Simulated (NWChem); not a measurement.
Molecule: C3H3Br; SMILES BrC=C=C

Computed with NWChem. Pople sets run with spherical d functions. Medium grid unless said otherwise, to which SCAN and Minnesota functionals are sensitive. Structure relaxed at the PBE-D3(BJ)/def2-SVP level. B3LYP is NWChem's, with the RPA form of VWN correlation.

Task: Order these by “dipole (D)”, lowest first: PBE/6-31G*; Hartree-Fock/6-31G*; BHandHLYP/6-31G*; B3LYP/6-31G*.

Result: PBE/6-31G* (1.74), B3LYP/6-31G* (1.80), BHandHLYP/6-31G* (1.90), Hartree-Fock/6-31G* (2.05)
